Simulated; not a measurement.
# Ca3Pt2: one candidate of a structure search, part 2 of 2

Where does this trial cell of Ca3Pt2 go when cell and atoms are let free?

DFT PBE, scalar-relativistic, plane waves, PAW.

### Step 4. Full relaxation

The end of the coarse run is made exact in the group found at a tolerance of 0.06 Å and reduced to its primitive cell.

input.yaml reads:

```yaml
crystal:
  lattice:
    - [5.3602321493, 0.0, 0.0]
    - [0.0, 5.3602321493, 0.0]
    - [0.0, 0.0, 5.3602321493]
  atoms:
    - { symbol: Ca, position: [0.5, 0.0, 0.0] }
    - { symbol: Ca, position: [0.0, 0.5, 0.0] }
    - { symbol: Ca, position: [0.0, 0.0, 0.5] }
    - { symbol: Pt, position: [0.0, 0.0, 0.0] }
    - { symbol: Pt, position: [0.5, 0.5, 0.5] }
basis:
  ecutwfc: 420
kpoints:
  mp_grid: { grid: [8, 8, 8] }
hamiltonian:
  xc: pbe
scf:
  occupations: { method: gaussian, width: 0.1 }
output:
  forces: true
  stress: true
  eigenvalues: true
relax:
  adjacent_minimum: "off"
  f_tol: 0.01
  max_steps: 80
  cell: { stress_tol: 0.05 }
```

On the command line:

```sh
dft run input.yaml --threads 1 --pin off --max-ram 2048MiB --backend cpu --events-out ev --progress --plain --runs-dir out
```

The log of the run, cut to the lines that bear on the results:

```text
Warning: RAYON_NUM_THREADS=1 ignored (pool sized by the plan → 1); use --threads N
[...]
Pseudopotentials: kind: paw
Pseudopotential: Ca, paw, valence charge 10, recommended cutoff 420 eV (normal), Ca.paw
Pseudopotential: Pt, paw, valence charge 18, recommended cutoff 420 eV (normal), Pt.paw
Functional definition: PBE
[...]
Crystal: 5 atoms, lattice volume = 154.011 Å³
Basis set: ecut = 420 eV, 2969 PW (Γ), exchange–correlation on 72×72×72 points (8 copies of the dense FFT grid, shifted against one another)
Bands: 40, of which v1, the nominal top of the filled ones, is band 33 counted from 1 (32 counted from 0)
Symmetry: 48 space group operations
Space group: Pm-3m (ITA 221), of the structure as read, at distance tolerance 5.4e-5 Å
k-points: 35 of 512
[...]
SCF iter   1: F=—  HF=-30498.183929 eV  |F-HF|=—  |Δ(HF+E_count)|=         —  Δρ=3.42e-3  dr2=3.41e-2  ethr=1.77e-3  ⟨swp⟩=9.4  Hψ=6488  notcnv=0
[...]
  atom   4  Pt     0.00000000    -0.00000000    -0.00000000
  atom   5  Pt     0.00000000    -0.00000000     0.00000000
[...]
--- Stress (GPa, compression-positive) ---
        0.033699       0.000000       0.000000
        0.000000       0.033699       0.000000
        0.000000      -0.000000       0.033699
  P = ⅓ Tr σ = 0.0337 GPa (0.337 kbar)
--- Band table (eV; the first three rows and the last of 35) ---
[...]
--- Relaxed structure (1 steps of the walk, 1 accepted, 1 SCFs on fresh bases) ---
  F+E_penalty+E_count = -30498.18018190 eV   max|allowed force component| = 7.699e-29 eV/Å   (the final SCF, on the basis selected at the relaxed cell)
  cell:  # Å, volume = 154.0107 Å³
    - [5.3602321493, 0.0, 0.0]
    - [0.0, 5.3602321493, 0.0]
    - [0.0, 0.0, 5.3602321493]
  atoms:
    - { symbol: Ca, position: [0.49999999999999994, 0.0, 0.0] }
    - { symbol: Ca, position: [0.0, 0.49999999999999994, 0.0] }
    - { symbol: Ca, position: [0.0, 0.0, 0.49999999999999994] }
    - { symbol: Pt, position: [0.0, 0.0, 0.0] }
    - { symbol: Pt, position: [0.49999999999999994, 0.49999999999999994, 0.49999999999999994] }
```

Wall time 23 s (1 thread of AMD EPYC 7R43 (Zen 3), shared host); peak memory 0.53 GiB.

Step by step:

```
step  E - E(step 1) (eV/cell)  largest force component (eV/Å)  pressure (GPa)  volume (Å³)
   1                   0.0000                          0.0000            0.03       154.01
   2                   0.0000                          0.0000            0.03       154.01
```

Step 1 is the start. Step 2 repeats the geometry before it on a plane-wave basis chosen anew for that cell, so its energy need not be comparable with the rows above.

|  | before | after | change |
| --- | --- | --- | --- |
| a (Å) | 5.360 | 5.360 | 0.0 % |
| b (Å) | 5.360 | 5.360 | 0.0 % |
| c (Å) | 5.360 | 5.360 | 0.0 % |
| volume (Å³/atom) | 30.80 | 30.80 | 0.0 % |
| shortest distance (Å) | 2.680 | 2.680 | 0.0 % |
| space group (0.01 Å) | Pm-3m | Pm-3m | same |

The run keeps the 48 symmetry operations of the start, so it could not have lowered the symmetry.

### Step 5. Variant: ecutrho_ratio 12

Changes to input.yaml since step 4:

```diff
@@ -13,2 +13,3 @@
   ecutwfc: 420
+  ecutrho_ratio: 12
 kpoints:
@@ -21,8 +22,3 @@
   forces: true
+  eigenvalues: true
   stress: true
-  eigenvalues: true
-relax:
-  adjacent_minimum: "off"
-  f_tol: 0.01
-  max_steps: 80
-  cell: { stress_tol: 0.05 }
```

On the command line:

```sh
dft run input.yaml --threads 1 --pin off --max-ram 2048MiB --backend cpu --events-out ev --progress --plain --runs-dir out
```

The log of the run, cut to the lines that bear on the results:

```text
Warning: RAYON_NUM_THREADS=1 ignored (pool sized by the plan → 1); use --threads N
[...]
[... 4 set-up lines as earlier in the session ...]
[...]
Crystal: 5 atoms, lattice volume = 154.011 Å³
Basis set: ecut = 420 eV, 2969 PW (Γ), exchange–correlation on 128×128×128 points (8 copies of the dense FFT grid, shifted against one another)
Bands: 40, of which v1, the nominal top of the filled ones, is band 33 counted from 1 (32 counted from 0)
[... 2 set-up lines as earlier in the session ...]
k-points: 35 of 512
[...]
SCF iter   1: F=—  HF=-30498.183823 eV  |F-HF|=—  |Δ(HF+E_count)|=         —  Δρ=3.42e-3  dr2=3.41e-2  ethr=1.77e-3  ⟨swp⟩=9.4  Hψ=6495  notcnv=0
[...]
SCF iter   8: F=-30498.180174 eV  HF=-30498.180174 eV  |F-HF|=9.24e-10  |Δ(HF+E_count)|=   2.73e-7  Δρ=3.27e-6  dr2=2.77e-8  ethr=1.52e-10  ⟨swp⟩=8.7  Hψ=6748  notcnv=0
[...]
SCF converged after 8 iterations
Free energy (F): -30498.180174 eV
[...]
E sigma→0 (E₀):  -30498.171532 eV
Entropy (-TS):   -0.017284 eV (-3.457 meV/atom)
Fermi energy:    7.862713 eV
[...]
--- Forces (eV/Å), atoms counted from 1 ---
  atom   1  Ca    -0.00000000    -0.00000000     0.00000000
  atom   2  Ca     0.00000000     0.00000000     0.00000000
  atom   3  Ca     0.00000000     0.00000000     0.00000000
  atom   4  Pt    -0.00000000     0.00000000     0.00000000
  atom   5  Pt     0.00000000    -0.00000000    -0.00000000
[...]
--- Stress (GPa, compression-positive) ---
        0.033836      -0.000000       0.000000
       -0.000000       0.033836      -0.000000
        0.000000       0.000000       0.033836
  P = ⅓ Tr σ = 0.0338 GPa (0.338 kbar)
--- Band table (eV; the first three rows and the last of 35) ---
[...]
```

Run time: 13 s. Hardware: 1 thread of AMD EPYC 7R43 (Zen 3), shared host; peak memory 0.73 GiB.

```
    run     ending  energy change  pressure (GPa)  gap (eV)  force (eV/Å)  cycles  time
 step 4  converged              0             0.0      0.00          0.00       -  23 s
variant  converged   0.0 meV/atom             0.0      0.00          0.00       8  13 s
```

Changing the numerical grids leaves the energy as it was (0.0 meV/atom).

### Step 6. Summary of results

What follows sums up all 2 parts. Changes of volume or cell count from the first structure of part 1.

```
                              quantity                                                                      value
symmetry at the end (tolerance 0.05 Å)                                                space group Pm-3m (No. 221)
                     conventional cell  a = 5.360 Å, b = 5.360 Å, c = 5.360 Å, α = 90.00°, β = 90.00°, γ = 90.00°
                                volume                                                              30.80 Å³/atom
              energy over the elements                                                              -0.31 eV/atom
                       gap on the mesh                                                               none (metal)
```

What this shows: The space group Pm-3m (No. 221) is kept, and the volume per atom grows by 58.0 % from the first guess. A negative formation energy is needed for stability but isn't enough; other structures and compounds were not set against it here. No finished test with a distortion of lower symmetry is shown, so the end may be a saddle point. The runs treat Pt without spin-orbit coupling.
